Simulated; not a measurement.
# C2H7BS: atomisation energy in Python

How much energy holds C2H7BS together? Wanted for C2H7BS: an atomisation energy. SMILES: BCSC.

Program: an electronic-structure code, driven from Python. Level of theory: PBE0+D3(BJ)/aug-cc-pVDZ. These are calculated values, not measurements.

### 1 Starting point

Bond lengths: B1–C2 1.547 Å, C2–S3 1.803 Å, S3–C4 1.778 Å, B1–H5 1.217 Å, B1–H6 1.223 Å, C2–H7 1.114 Å, C2–H8 1.068 Å, C4–H9 1.035 Å, C4–H10 1.176 Å, C4–H11 1.111 Å. Angles (14 of 16 angles, heavy atoms first): B1–C2–S3 108.4°, C2–S3–C4 99.5°, B1–C2–H7 108.3°, B1–C2–H8 111.2°, S3–C2–H7 107.8°, S3–C2–H8 110.1°, C2–B1–H5 121.8°, C2–B1–H6 122.0°, S3–C4–H9 112.0°, S3–C4–H10 106.5°, S3–C4–H11 110.4°, H7–C2–H8 110.9°, H5–B1–H6 115.6°, H9–C4–H10 108.8°.

c2h7bs.xyz, read by the script:

```xyz
11

B    -0.28970    1.60330    0.47400
C    -0.36770    0.16050    1.02670
S     1.12160   -0.72310    0.52620
C     0.61750   -1.25390   -1.09410
H    -0.32460    1.83640   -0.72030
H    -0.35460    2.58120    1.20520
H    -0.37640    0.21140    2.13930
H    -1.23430   -0.34610    0.66230
H     1.34710   -1.82010   -1.56130
H    -0.34040   -1.92010   -0.94420
H     0.26700   -0.38650   -1.69320
```

### 2 The code

File c2h7bs_tae.py:

```python
"""Energy to split C2H7BS into its atoms."""

from collections import Counter

import dft as az


def energy_of(molecule, charge=0, unpaired=0):
    calc = molecule.calculation().basis(gaussian="aug-cc-pVDZ").functional("pbe0", dispersion="d3bj")
    if charge:
        calc = calc.charge(charge)
    if unpaired:
        calc = calc.spin("collinear", total=unpaired)
    return calc.run(threads=1).report["free_energy_ev"]

mol = az.Crystal.molecule_from_extxyz("c2h7bs.xyz")

# unpaired electrons of the ground-state atoms
unpaired = {"B": 1, "C": 2, "S": 2, "H": 1}
counts = Counter(site.symbol for site in mol.cartesian_sites)
atom_energy = {s: energy_of(az.Crystal.molecule().atom(s, (0, 0, 0)), 0, unpaired[s]) for s in counts}
whole = energy_of(mol, 0, 0)
for s, e in atom_energy.items():
    print(f"{s:2s} x{counts[s]}  {e:14.5f} eV")
print(f"C2H7BS: {whole:.5f} eV")
split = sum(counts[s] * e for s, e in atom_energy.items()) - whole
print(f"atomisation energy (no zero-point term): {split:.3f} eV, {split / sum(counts.values()):.3f} eV an atom")
```

### 3 Launch

Launch:

```console
python c2h7bs_tae.py
```

Log:

```text
B  x1      -669.84865 eV
C  x2     -1028.61138 eV
S  x1    -10829.30985 eV
H  x7       -13.62341 eV
C2H7BS: -13691.82808 eV
atomisation energy (no zero-point term): 40.083 eV, 3.644 eV an atom
```

Run time: 9.8 s. Hardware: 1 thread of Arm Neoverse V1, shared host; peak memory 0.34 GiB.

### 4 What each run gave

One row for each of the 5 runs:

```csv
run,system,unpaired or total moment,energy (eV),<S²>,SCF cycles,CPU time (s)
1,B,1,-669.8486,0.75,12,0.18
2,C,2,-1028.6114,2.00,11,0.2
3,S,2,-10829.3099,2.00,12,0.36
4,H,1,-13.6234,0.75,8,0.12
5,C2H7BS,not set,-13691.8281,0.00,17,8.4
```

Totals carry meaning only in balanced differences at one level of theory.

### 5 Summary of results

| quantity | value |
| --- | --- |
| atomisation energy, no zero point | 40.083 eV |
| runs compared | 5 |

What this shows: Zero-point motion and spin-orbit terms of the atoms are left out, and both would lower it. 40.083 eV from the electronic energies, without the zero-point term. The geometry is a force-field or estimated start, not a minimum of this method, and the basis set is short of its limit. All parts are taken at fixed geometry, without zero-point energy. For Al to Cl the sets with a tight d function, cc-pV(X+d)Z, are usual.
